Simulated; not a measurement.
# TlAs2: a trial structure relaxed, part 2 of 2

Where does TlAs2 go from the start given, MoSi2 (C11b) type (I4/mmm, No. 139)?

DFT PBE, scalar-relativistic, plane waves, PAW.

**4. The relaxation (candidate A)**

The input, input.yaml:

```yaml
crystal:
  lattice:
    - [-1.7739250002, 1.7739250002, 5.9582129571]
    - [1.7739250002, -1.7739250002, 5.9582129571]
    - [1.7739250002, 1.7739250002, -5.9582129571]
  atoms:
    - { symbol: Tl, position: [0.0, 0.0, 0.0] }
    - { symbol: As, position: [0.7072064073, 0.7072064073, 0.0] }
    - { symbol: As, position: [0.2927935927, 0.2927935927, 0.0] }
basis:
  ecutwfc: 420
kpoints:
  mp_grid: { grid: [18, 18, 18] }
hamiltonian:
  xc: pbe
scf:
  occupations: { method: gaussian, width: 0.1 }
output:
  forces: true
  stress: true
  eigenvalues: true
relax:
  adjacent_minimum: "off"
  f_tol: 0.01
  max_steps: 80
  cell: { stress_tol: 0.05 }
```

The run is started by

```
$ dft run input.yaml --threads 1 --pin off --max-ram 2560MiB --backend cpu --events-out ev --progress --plain --runs-dir out
```

Log:

```text
Warning: RAYON_NUM_THREADS=1 ignored (pool sized by the plan → 1); use --threads N
basis.fft_grid_basis auto: the FFT boxes are laid along the combinations [[1, 0, 1], [0, 1, 1], [0, 0, 1]] of the cell's own vectors, 3.548, 3.548 and 6.465 Å long. The dense box has 24×24×45 points. Along the cell's own vectors, as sized, it would have 45×45×45, 3.52 times as many. Of the 16 symmetry operations that the crystal satisfies within crystal.symmetry.tolerance (time reversal apart; of a slab, those that keep its plane) the dense box along the cell's own vectors carries 16, and the one as laid loses 12 of those. basis.fft_grid_basis: typed keeps the cell's own vectors: state it where this run's energies or levels are differenced outside the engine with another run's, or held beside a run that keeps those vectors.
Engine: dft, x86_64-unknown-linux-gnu
Pseudopotentials: kind: paw
Pseudopotential: Tl, paw, valence charge 13, recommended cutoff 420 eV (normal), Tl.paw
Pseudopotential: As, paw, valence charge 15, recommended cutoff 420 eV (normal), As.paw
Functional definition: PBE
  parameter kappa = 0.804
  parameter beta = 0.06672455060314922
  exchange = pbe_x(kappa = kappa, mu = beta*pi^2/3)
  correlation = pbe_c(beta = beta)
Crystal: 3 atoms, lattice volume = 74.997 Å³
Basis set: ecut = 420 eV, 1443 PW (Γ), FFT grids on a1+a3, a2+a3, a3, exchange–correlation on 48×48×90 points (8 copies of the dense FFT grid, shifted against one another)
Bands: 26, of which v1, the nominal top of the filled ones, is band 22 counted from 1 (21 counted from 0)
Symmetry: 16 space group operations
Space group: I4/mmm (ITA 139), of the structure as read, at distance tolerance 4.2e-5 Å
k-points: 480 of 5832
Non-local potential: Tl, projectors of the file, l = 0: 2, l = 1: 2, l = 2: 2, l = 3: 1
Non-local potential: As, projectors of the file, l = 0: 2, l = 1: 2, l = 2: 3, l = 3: 1
PAW form: soft (Blöchl's): semilocal exchange-correlation on the pseudo side does not see the compensation charge
PAW one-centre angular grid: Tl, 590 points (default); XC on 64 Gauss nodes
PAW one-centre angular grid: As, 590 points (default); XC on 64 Gauss nodes
Initial density: superposition of atomic densities (neutral atoms: chi_scale 0, normalization atom), corrected by the library's trained network
Initial wavefunctions: pseudopotential atomic-orbital guess
Functional: x = pbe(κ = 0.804, μ = 0.2195149727645171), c = pbe(β = 0.06672455060314922)
SCF iter   1: F=—  HF=-21156.159258 eV  |F-HF|=—  |Δ(HF+E_count)|=         —  Δρ=2.09e-3  dr2=4.95e-3  ethr=1.77e-3  ⟨swp⟩=5.5  Hψ=52628  notcnv=0
preconditioner: auto → Kerker (q_TF=auto, 2.487 Å⁻¹)  [metal: Δε(μ)=0.008 eV  Ē_g=10.864 eV  σ=0.100 eV  W_gap=0.04  n_scr=20 (ndim 8)  ℏωp=20.6 eV  f_vac=0.000  D(μ)=1.32/eV (n_scr^D=2)]
SCF iter   2: F=—  HF=-21156.158250 eV  |F-HF|=—  |Δ(HF+E_count)|=   1.01e-3  Δρ=1.28e-3  dr2=2.18e-3  ethr=1.15e-5  ⟨swp⟩=2.2  Hψ=26690  notcnv=0
SCF iter   3: F=—  HF=-21156.158196 eV  |F-HF|=—  |Δ(HF+E_count)|=   5.34e-5  Δρ=3.90e-4  dr2=3.48e-4  ethr=5.08e-6  ⟨swp⟩=2.0  Hψ=22632  notcnv=0
SCF iter   4: F=—  HF=-21156.157998 eV  |F-HF|=—  |Δ(HF+E_count)|=   1.99e-4  Δρ=2.24e-4  dr2=7.98e-5  ethr=8.09e-7  ⟨swp⟩=2.0  Hψ=22620  notcnv=0
SCF iter   5: F=—  HF=-21156.158023 eV  |F-HF|=—  |Δ(HF+E_count)|=   2.49e-5  Δρ=7.07e-5  dr2=4.43e-6  ethr=1.85e-7  ⟨swp⟩=2.0  Hψ=22677  notcnv=0
SCF iter   6: F=—  HF=-21156.158018 eV  |F-HF|=—  |Δ(HF+E_count)|=   4.59e-6  Δρ=2.32e-5  dr2=4.88e-7  ethr=1.03e-8  ⟨swp⟩=2.0  Hψ=22675  notcnv=0
SCF iter   7: F=-21156.158018 eV  HF=-21156.158018 eV  |F-HF|=2.62e-9  |Δ(HF+E_count)|=   1.23e-7  Δρ=4.36e-6  dr2=2.46e-8  ethr=2.33e-10  ⟨swp⟩=5.7  Hψ=56277  notcnv=0
SCF 1 converged in 7 iterations: F = -21156.158018 eV  dr2 = 2.46e-8
relax step   1: F+E_penalty+E_count = -21156.15801796 eV  Δ(F+E_penalty+E_count) = +0.000e0 eV  max|allowed force component| = 2.740e-2 eV/Å  Δτ_max = 0.0000 Å  P = -0.548 GPa  Ω = 74.997 Å³  (7 SCF iters, dr2 threshold 1.00e-7 eV, accepted)
Crystal: 3 atoms, lattice volume = 74.085 Å³
Basis set: ecut = 420 eV, 1427 PW (Γ), FFT grids on a1+a3, a2+a3, a3, exchange–correlation on 48×48×90 points (8 copies of the dense FFT grid, shifted against one another)
Initial density: handed on by an earlier stage of this run
Initial wavefunctions: those handed on with the density
iter 1 solved again at ethr=2.77e-6 eV; its pass at ethr=3.10e-3 eV (dr2=1.19e-3 eV) is discarded
SCF iter   1: F=—  HF=-21156.161688 eV  |F-HF|=—  |Δ(HF+E_count)|=         —  Δρ=5.74e-4  dr2=1.16e-3  ethr=2.77e-6  ⟨swp⟩=1.6  Hψ=65170  notcnv=0
preconditioner: auto → Kerker (q_TF=auto, 2.492 Å⁻¹)  [metal: Δε(μ)=0.011 eV  Ē_g=10.945 eV  σ=0.100 eV  W_gap=0.06  n_scr=20 (ndim 8)  ℏωp=20.7 eV  f_vac=0.000  D(μ)=1.14/eV (n_scr^D=2)]
SCF iter   2: F=—  HF=-21156.161566 eV  |F-HF|=—  |Δ(HF+E_count)|=   1.23e-4  Δρ=3.93e-4  dr2=5.85e-4  ethr=2.70e-6  ⟨swp⟩=1.0  Hψ=12483  notcnv=0
SCF iter   3: F=—  HF=-21156.161443 eV  |F-HF|=—  |Δ(HF+E_count)|=   1.22e-4  Δρ=1.05e-4  dr2=3.04e-5  ethr=1.36e-6  ⟨swp⟩=2.0  Hψ=13861  notcnv=0
SCF iter   4: F=—  HF=-21156.161464 eV  |F-HF|=—  |Δ(HF+E_count)|=   2.08e-5  Δρ=5.25e-5  dr2=2.69e-6  ethr=7.06e-8  ⟨swp⟩=2.0  Hψ=22653  notcnv=0
SCF iter   5: F=—  HF=-21156.161464 eV  |F-HF|=—  |Δ(HF+E_count)|=   6.03e-7  Δρ=1.83e-5  dr2=3.12e-7  ethr=6.26e-9  ⟨swp⟩=2.0  Hψ=22798  notcnv=0
SCF iter   6: F=-21156.161464 eV  HF=-21156.161464 eV  |F-HF|=2.06e-8  |Δ(HF+E_count)|=   5.23e-8  Δρ=6.63e-6  dr2=4.64e-8  ethr=6.98e-10  ⟨swp⟩=5.0  Hψ=51036  notcnv=0
SCF 2 converged in 6 iterations: F = -21156.161464 eV  dr2 = 4.64e-8
relax step   2: F+E_penalty+E_count = -21156.16146374 eV  Δ(F+E_penalty+E_count) = -3.446e-3 eV  max|allowed force component| = 3.199e-2 eV/Å  Δτ_max = 0.0004 Å  P = +0.139 GPa  Ω = 74.085 Å³  energy of the carried Pulay correction = +1.784e-4 eV  (6 SCF iters, dr2 threshold 3.00e-7 eV, accepted)
Crystal: 3 atoms, lattice volume = 74.164 Å³
Basis set: ecut = 420 eV, 1429 PW (Γ), FFT grids on a1+a3, a2+a3, a3, exchange–correlation on 48×48×90 points (8 copies of the dense FFT grid, shifted against one another)
iter 1 solved again at ethr=1.61e-7 eV; its pass at ethr=3.10e-3 eV (dr2=6.94e-5 eV) is discarded
SCF iter   1: F=—  HF=-21156.161735 eV  |F-HF|=—  |Δ(HF+E_count)|=         —  Δρ=2.81e-4  dr2=7.36e-5  ethr=1.61e-7  ⟨swp⟩=2.7  Hψ=63775  notcnv=0
preconditioner: auto → Kerker (q_TF=auto, 2.491 Å⁻¹)  [metal: Δε(μ)=0.024 eV  Ē_g=10.930 eV  σ=0.100 eV  W_gap=0.13  n_scr=20 (ndim 8)  ℏωp=20.7 eV  f_vac=0.000  D(μ)=1.12/eV (n_scr^D=2)]
SCF iter   2: F=—  HF=-21156.161748 eV  |F-HF|=—  |Δ(HF+E_count)|=   1.35e-5  Δρ=1.66e-4  dr2=3.05e-5  ethr=1.61e-7  ⟨swp⟩=1.0  Hψ=12482  notcnv=0
SCF iter   3: F=—  HF=-21156.161740 eV  |F-HF|=—  |Δ(HF+E_count)|=   8.09e-6  Δρ=3.47e-5  dr2=2.41e-6  ethr=7.09e-8  ⟨swp⟩=3.0  Hψ=22036  notcnv=0
SCF iter   4: F=—  HF=-21156.161740 eV  |F-HF|=—  |Δ(HF+E_count)|=   4.09e-7  Δρ=1.77e-5  dr2=5.28e-7  ethr=5.61e-9  ⟨swp⟩=2.0  Hψ=21548  notcnv=0
SCF iter   5: F=-21156.161740 eV  HF=-21156.161740 eV  |F-HF|=1.41e-8  |Δ(HF+E_count)|=   1.12e-7  Δρ=5.49e-6  dr2=5.07e-8  ethr=4.15e-10  ⟨swp⟩=4.2  Hψ=45697  notcnv=0
SCF 3 converged in 5 iterations: F = -21156.161740 eV  dr2 = 5.07e-8
relax step   3: F+E_penalty+E_count = -21156.16173956 eV  Δ(F+E_penalty+E_count) = -2.758e-4 eV  max|allowed force component| = 1.034e-2 eV/Å  Δτ_max = 0.0054 Å  P = +0.027 GPa  Ω = 74.164 Å³  energy of the carried Pulay correction = +1.630e-4 eV  (5 SCF iters, dr2 threshold 1.79e-7 eV, accepted)
Crystal: 3 atoms, lattice volume = 74.254 Å³
iter 1 solved again at ethr=3.81e-8 eV; its pass at ethr=3.10e-3 eV (dr2=1.64e-5 eV) is discarded
SCF iter   1: F=—  HF=-21156.161731 eV  |F-HF|=—  |Δ(HF+E_count)|=         —  Δρ=1.14e-4  dr2=1.57e-5  ethr=3.81e-8  ⟨swp⟩=2.2  Hψ=61824  notcnv=0
preconditioner: auto → Kerker (q_TF=auto, 2.491 Å⁻¹)  [metal: Δε(μ)=0.020 eV  Ē_g=10.926 eV  σ=0.100 eV  W_gap=0.11  n_scr=20 (ndim 8)  ℏωp=20.7 eV  f_vac=0.000  D(μ)=1.13/eV (n_scr^D=2)]
SCF iter   2: F=—  HF=-21156.161758 eV  |F-HF|=—  |Δ(HF+E_count)|=   2.76e-5  Δρ=6.39e-5  dr2=6.24e-6  ethr=3.65e-8  ⟨swp⟩=1.0  Hψ=12491  notcnv=0
SCF iter   3: F=—  HF=-21156.161754 eV  |F-HF|=—  |Δ(HF+E_count)|=   4.77e-6  Δρ=1.37e-5  dr2=4.87e-7  ethr=1.45e-8  ⟨swp⟩=3.0  Hψ=22978  notcnv=0
SCF iter   4: F=—  HF=-21156.161754 eV  |F-HF|=—  |Δ(HF+E_count)|=   1.62e-7  Δρ=8.43e-6  dr2=1.07e-7  ethr=1.13e-9  ⟨swp⟩=2.0  Hψ=22513  notcnv=0
SCF iter   5: F=-21156.161753 eV  HF=-21156.161753 eV  |F-HF|=2.28e-9  |Δ(HF+E_count)|=   1.90e-8  Δρ=1.82e-6  dr2=5.10e-9  ethr=1.55e-11  ⟨swp⟩=3.2  Hψ=48798  notcnv=0
SCF 4 converged in 5 iterations: F = -21156.161753 eV  dr2 = 5.10e-9
relax step   4: F+E_penalty+E_count = -21156.16175349 eV  Δ(F+E_penalty+E_count) = -1.394e-5 eV  max|allowed force component| = 1.272e-3 eV/Å  Δτ_max = 0.0019 Å  P = +0.003 GPa  Ω = 74.254 Å³  energy of the carried Pulay correction = +1.452e-4 eV  (5 SCF iters, dr2 threshold 6.68e-9 eV, accepted)
Initial wavefunctions: pseudopotential atomic-orbital guess (no wavefunctions were taken with the density)
iter 1 solved again at ethr=2.92e-8 eV; its pass at ethr=3.10e-3 eV (dr2=1.25e-5 eV) is discarded
SCF iter   1: F=—  HF=-21156.161590 eV  |F-HF|=—  |Δ(HF+E_count)|=         —  Δρ=1.79e-5  dr2=4.44e-8  ethr=2.92e-8  ⟨swp⟩=2.9  Hψ=82323  notcnv=0
preconditioner: auto → Kerker (q_TF=auto, 2.491 Å⁻¹)  [metal: Δε(μ)=0.021 eV  Ē_g=10.927 eV  σ=0.100 eV  W_gap=0.12  n_scr=20 (ndim 8)  ℏωp=20.7 eV  f_vac=0.000  D(μ)=1.13/eV (n_scr^D=2)]
SCF iter   2: F=—  HF=-21156.161617 eV  |F-HF|=—  |Δ(HF+E_count)|=   2.74e-5  Δρ=9.77e-6  dr2=1.56e-8  ethr=1.03e-10  ⟨swp⟩=2.0  Hψ=22805  notcnv=0
SCF iter   3: F=—  HF=-21156.161617 eV  |F-HF|=—  |Δ(HF+E_count)|=   4.70e-8  Δρ=2.83e-6  dr2=2.54e-9  ethr=3.64e-11  ⟨swp⟩=2.0  Hψ=17481  notcnv=0
SCF iter   4: F=—  HF=-21156.161617 eV  |F-HF|=—  |Δ(HF+E_count)|=   2.75e-9  Δρ=5.49e-7  dr2=4.65e-10  ethr=5.92e-12  ⟨swp⟩=2.0  Hψ=22500  notcnv=0
SCF iter   5: F=—  HF=-21156.161617 eV  |F-HF|=—  |Δ(HF+E_count)|=  8.00e-11  Δρ=1.97e-7  dr2=7.90e-11  ethr=1.08e-12  ⟨swp⟩=2.5  Hψ=22900  notcnv=0
SCF iter   6: F=-21156.161617 eV  HF=-21156.161617 eV  |F-HF|=7.28e-12  |Δ(HF+E_count)|=  3.64e-12  Δρ=4.95e-8  dr2=4.35e-12  ethr=1.00e-12  ⟨swp⟩=5.0  Hψ=50942  notcnv=0
SCF 5 converged in 6 iterations: F = -21156.161617 eV  dr2 = 4.35e-12
relax step   5: F+E_penalty+E_count = -21156.16161698 eV  Δ(F+E_penalty+E_count) = +1.365e-4 eV  max|allowed force component| = 1.275e-3 eV/Å  Δτ_max = 0.0000 Å  P = +0.002 GPa  Ω = 74.254 Å³  stress off target by 1.33e-2 GPa  SCF on the basis re-selected at this cell (its energy is not comparable with the rows above)  (6 SCF iters)
basis re-selected at this cell: Δ(F+E_penalty+E_count) = +1.365e-4 eV, ΔP = -0.000 GPa vs the last step (what re-selecting the basis moved, of the pressure what is left beyond the Pulay correction that the steps carried, after the strain that the cell walked since its last selection, with what the two solves' SCF thresholds leave and, on support functions, any second-order correction that the steps lacked; it is no measure of the basis error at this ecutwfc). This SCF's stress stands 1.33e-2 GPa from its target on what of the cell is left free (relax.cell.stress_tol is 5.00e-2 GPa) and its largest allowed force component is 1.27e-3 eV/Å (relax.f_tol is 1.00e-2 eV/Å): within both
SCF converged after 6 iterations
Free energy (F): -21156.161617 eV
Harris-Foulkes:  -21156.161617 eV  (|F-HF|=7.28e-12)
Internal energy: -21156.155958 eV  (E = F + TS)
E sigma→0 (E₀):  -21156.158787 eV
Entropy (-TS):   -0.005659 eV (-1.886 meV/atom)
Fermi energy:    10.018863 eV
--- Per-component energies (eV) ---
  E_band       = -475.841453
  E_kinetic    = 536.688097
  E_local      = -4643.337271  (includes V_loc(G=0)·N_el)
  E_nonlocal   = -1024.137109
  E_hartree    = 2380.060338
  E_xc         = -389.004474
  E_vxc        = -300.142213  (∫ρ·V_xc dr)
  E_paw        = -13832.216186  (= ΣΔE_a)
  E_vpaw       = 194.966428  (= ΣTr[D̂ρ^β])
  E_aug_tail   = 0.000049  (compensation charges beyond the density's cutoff)
  E_ewald      = -4184.209401
  E_smearing   = -0.005659  (= −TS)
  E_closure    = -0.000000  (closes the sum)
  Σ components = -21156.161617   (vs F -21156.161617, Δ=0.00e0)
--- Forces (eV/Å), atoms counted from 1 ---
  atom   1  Tl     0.00000000     0.00000000     0.00000000
  atom   2  As     0.00000000    -0.00000000     0.00127490
  atom   3  As    -0.00000000    -0.00000000    -0.00127490
  max |Σ_I F_I| component: 1.73e-18 eV/Å
--- Stress (GPa, compression-positive) ---
       -0.003168      -0.000000      -0.000000
       -0.000000      -0.003168       0.000000
        0.000000      -0.000000       0.013334
  P = ⅓ Tr σ = 0.0023 GPa (0.023 kbar)
--- Band table (eV; the first three rows and the last of 480) ---
  k-point 0: bands = ["-25.9812", "-25.9611", "-25.9089", "-25.8892", "-25.8892", "-25.8800", "-25.8687", "-25.8687", "-25.8649", "-25.8607", "-4.0364", "-1.8013", "-1.5818", "-1.3855", "-1.3855", "-1.3214", "1.9881", "2.7722", "7.5770", "7.8974", "7.8974", "10.7836", "13.5135", "13.5135", "14.2678", "15.9772"]
  k-point 1: bands = ["-25.9805", "-25.9601", "-25.9095", "-25.8953", "-25.8892", "-25.8761", "-25.8715", "-25.8686", "-25.8635", "-25.8579", "-3.9673", "-1.7849", "-1.5711", "-1.3955", "-1.3903", "-1.3298", "1.9705", "2.8396", "6.7714", "7.6942", "8.9297", "10.4846", "13.2807", "13.7102", "14.6101", "15.9586"]
  k-point 2: bands = ["-25.9783", "-25.9573", "-25.9112", "-25.9050", "-25.8893", "-25.8758", "-25.8731", "-25.8683", "-25.8593", "-25.8536", "-3.7612", "-1.7370", "-1.5412", "-1.4223", "-1.4044", "-1.3541", "1.8898", "3.0418", "6.1259", "7.1921", "9.8394", "10.2698", "12.6958", "13.7696", "15.5274", "15.6732"]
  k-point 479: bands = ["-25.9812", "-25.9611", "-25.9089", "-25.8892", "-25.8892", "-25.8801", "-25.8687", "-25.8687", "-25.8650", "-25.8607", "-3.9300", "-1.8015", "-1.6056", "-1.3826", "-1.3826", "-1.3214", "0.7414", "4.2515", "7.7990", "7.7990", "8.8116", "9.8111", "13.4966", "14.2584", "14.4160", "14.4160"]
--- Relaxed structure (4 steps of the walk, 4 accepted, 1 SCFs on fresh bases) ---
  F+E_penalty+E_count = -21156.16161698 eV   max|allowed force component| = 1.275e-3 eV/Å   (the final SCF, on the basis selected at the relaxed cell)
  cell:  # Å, volume = 74.2544 Å³
    - [-1.7585477093319493, 1.7585477093319493, 6.002798030784295]
    - [1.7585477093319493, -1.7585477093319493, 6.002798030784295]
    - [1.7585477093319493, 1.7585477093319493, -6.002798030784295]
  atoms:
    - { symbol: Tl, position: [-1.516397310586132e-21, -1.5163973105861199e-21, 8.623306970123335e-36] }
    - { symbol: As, position: [0.7068754237676248, 0.7068754237676248, -5.235126540161858e-35] }
    - { symbol: As, position: [0.2931245762323752, 0.2931245762323752, -1.913288716819078e-35] }
```

It took 80 s on 1 thread of AMD EPYC 9R45 (Zen 5), shared host; peak memory 0.93 GiB.

Relaxation path:

```
step  energy from step 1 (eV/cell)  largest force component (eV/Å)  pressure (GPa)  volume (Å³)
   1                        0.0000                          0.0274           -0.55        75.00
   2                       -0.0034                          0.0320            0.14        74.09
   3                       -0.0037                          0.0103            0.03        74.16
   4                       -0.0037                          0.0013            0.00        74.25
   5                       -0.0036                          0.0013            0.00        74.25
```

Step 1 is the start. Step 5 repeats the geometry before it on a plane-wave basis chosen anew for that cell, so its energy need not be comparable with the rows above.

Lengths and angles in the start's conventional setting:

|  | before | after | change |
| --- | --- | --- | --- |
| a (Å) | 3.548 | 3.517 | -0.9 % |
| b (Å) | 3.548 | 3.517 | -0.9 % |
| c (Å) | 11.916 | 12.006 | +0.7 % |
| volume (Å³/atom) | 25.00 | 24.75 | -1.0 % |
| shortest distance (Å) | 2.708 | 2.694 | -0.5 % |
| space group (0.01 Å) | I4/mmm | I4/mmm | same |

The run keeps the 16 symmetry operations of the start, so it could not have lowered the symmetry.

**5. A further run, with the input changed**

The input, input.yaml:

```yaml
crystal:
  lattice:
    - [-1.7585477093, 1.7585477093, 6.0027980308]
    - [1.7585477093, -1.7585477093, 6.0027980308]
    - [1.7585477093, 1.7585477093, -6.0027980308]
  atoms:
    - { symbol: Tl, position: [0.0, 0.0, 0.0] }
    - { symbol: As, position: [0.7068754238, 0.7068754238, 0.0] }
    - { symbol: As, position: [0.2931245762, 0.2931245762, 0.0] }
basis:
  ecutwfc: 420
kpoints:
  mp_grid: { grid: [18, 18, 18] }
hamiltonian:
  xc: pbe
scf:
  occupations: { method: gaussian, width: 0.1 }
  max_iter: 75
output:
  forces: true
  eigenvalues: true
  stress: true
magnetization:
  spin_polarized: true
  initial_magnetization: 7
```

The run is started by

```
$ dft run input.yaml --threads 1 --pin off --max-ram 2560MiB --backend cpu --events-out ev --progress --plain --runs-dir out
```

Log, cut to the lines that bear on the results:

```text
Warning: RAYON_NUM_THREADS=1 ignored (pool sized by the plan → 1); use --threads N
[...]
[... 4 set-up lines as earlier in the session ...]
[...]
Crystal: 3 atoms, lattice volume = 74.254 Å³
Basis set: ecut = 420 eV, 1429 PW (Γ), FFT grids on a1+a3, a2+a3, a3, exchange–correlation on 48×48×90 points (8 copies of the dense FFT grid, shifted against one another)
Bands: 30, of which v1, the nominal top of the filled ones, is band 22 counted from 1 (21 counted from 0)
[... 2 set-up lines as earlier in the session ...]
Magnetic group: BNS 139.531 (UNI 1191), of the structure as read, at distance tolerance 4.2e-5 Å
k-points: 480 of 5832
[...]
Starting moments: Σ|m| = 7 μB on 3 of 3 sites
[...]
WARN: the starting moments were not kept: the SCF closed with an absolute magnetisation of 3.7e-6 μB, where they sum to 7 μB in size (3 sites). That is at most 0.1 of that sum. Measured as dr2_m measures the in/out step, that magnetisation stands 9.3e-13 eV from none, at or under the [...]
SCF converged after 16 iterations
Magnetization: 0.0000 μB (21.5000 up, 21.5000 down)
Absolute magnetization: 0.0000 μB (∫|ρ↑−ρ↓|, with the PAW one-centre terms)
Spin contamination: 0.0000 ħ² per cell (⟨S²⟩ above its minimum at these occupations)
Per-site moments (μB) at R_I (Å): [(7.662408799647873e-8, 1.4498398499712815), (5.745910027538502e-7, 1.111240345605335), (5.745910027052193e-7, 1.111240345605335)]
Free energy (F): -21156.161617 eV
[...]
E sigma→0 (E₀):  -21156.158787 eV
Entropy (-TS):   -0.005659 eV (-1.886 meV/atom)
Fermi energy:    10.018863 eV
[...]
--- Forces (eV/Å), atoms counted from 1 ---
  atom   1  Tl     0.00000000     0.00000000     0.00000000
  atom   2  As     0.00000000     0.00000000     0.00127275
  atom   3  As    -0.00000000     0.00000000    -0.00127275
[...]
--- Stress (GPa, compression-positive) ---
       -0.003186       0.000000       0.000000
        0.000000      -0.003186      -0.000000
        0.000000      -0.000000       0.013373
  P = ⅓ Tr σ = 0.0023 GPa (0.023 kbar)
--- Band table (eV; the first three rows and the last of 960) ---
[...]
```

Run time: 63 s. Hardware: 1 thread of AMD EPYC 9R45 (Zen 5), shared host; peak memory 1.4 GiB.

**6. Checking the result**

This run ends as converged, with warnings (seeded moment not kept). Its log warns: «the starting moments were not kept: the SCF closed with an absolute magnetisation of 3.7e-6 μB, where they sum to 7 μB in size (3 sites) ...»

Look at the input: magnetization.spin_polarized is true; magnetization.initial_magnetization is 7. The risk: unrealistic starting moment. The run ends with a total moment of 0.00 μB. No harm here: the energy lies within 1 meV an atom of the sound run's.

The way back: delete magnetization.spin_polarized and magnetization.initial_magnetization (the default then holds).

```csv
run,ending,energy change,pressure (GPa),gap (eV),force (eV/Å),cycles,time
step 4,converged,0,0.0,0.00,0.00,-,80 s
altered,converged,0.0 meV/atom,0.0,0.00,0.00,16,63 s
```

With the changed spin polarisation the energy stays within 0.5 meV/atom: no moment survives, so both runs end on the same non-magnetic state.

**7. Results**

What follows sums up all 2 parts.

Formation energies count from the elements, computed with the same settings in runs not shown here.

Rows marked E are candidates relaxed earlier by the same steps.

| candidate | start | space group at the end | atoms | volume (Å³/atom) | energy above the lowest (meV/atom) | gap on the mesh (eV) | formation energy (eV/atom) |
| --- | --- | --- | --- | --- | --- | --- | --- |
| A | MoSi2 (C11b) type (I4/mmm, No. 139) | I4/mmm | 3 | 24.75 | 0.0 | 0.00 | +0.088 |
| E1 | fluorite type (Fm-3m, No. 225) | Fm-3m | 3 | 26.78 | 514.5 | 0.00 | +0.603 |

**Reading.** A (I4/mmm) is lowest, 514 meV/atom under E1. The ranking holds among these candidates alone. The lowest formation energy here, +0.09 eV/atom, is positive, so the elements lie lower than the structures tried; another structure of the compound can lie lower. Spin-orbit coupling is left out for Tl.
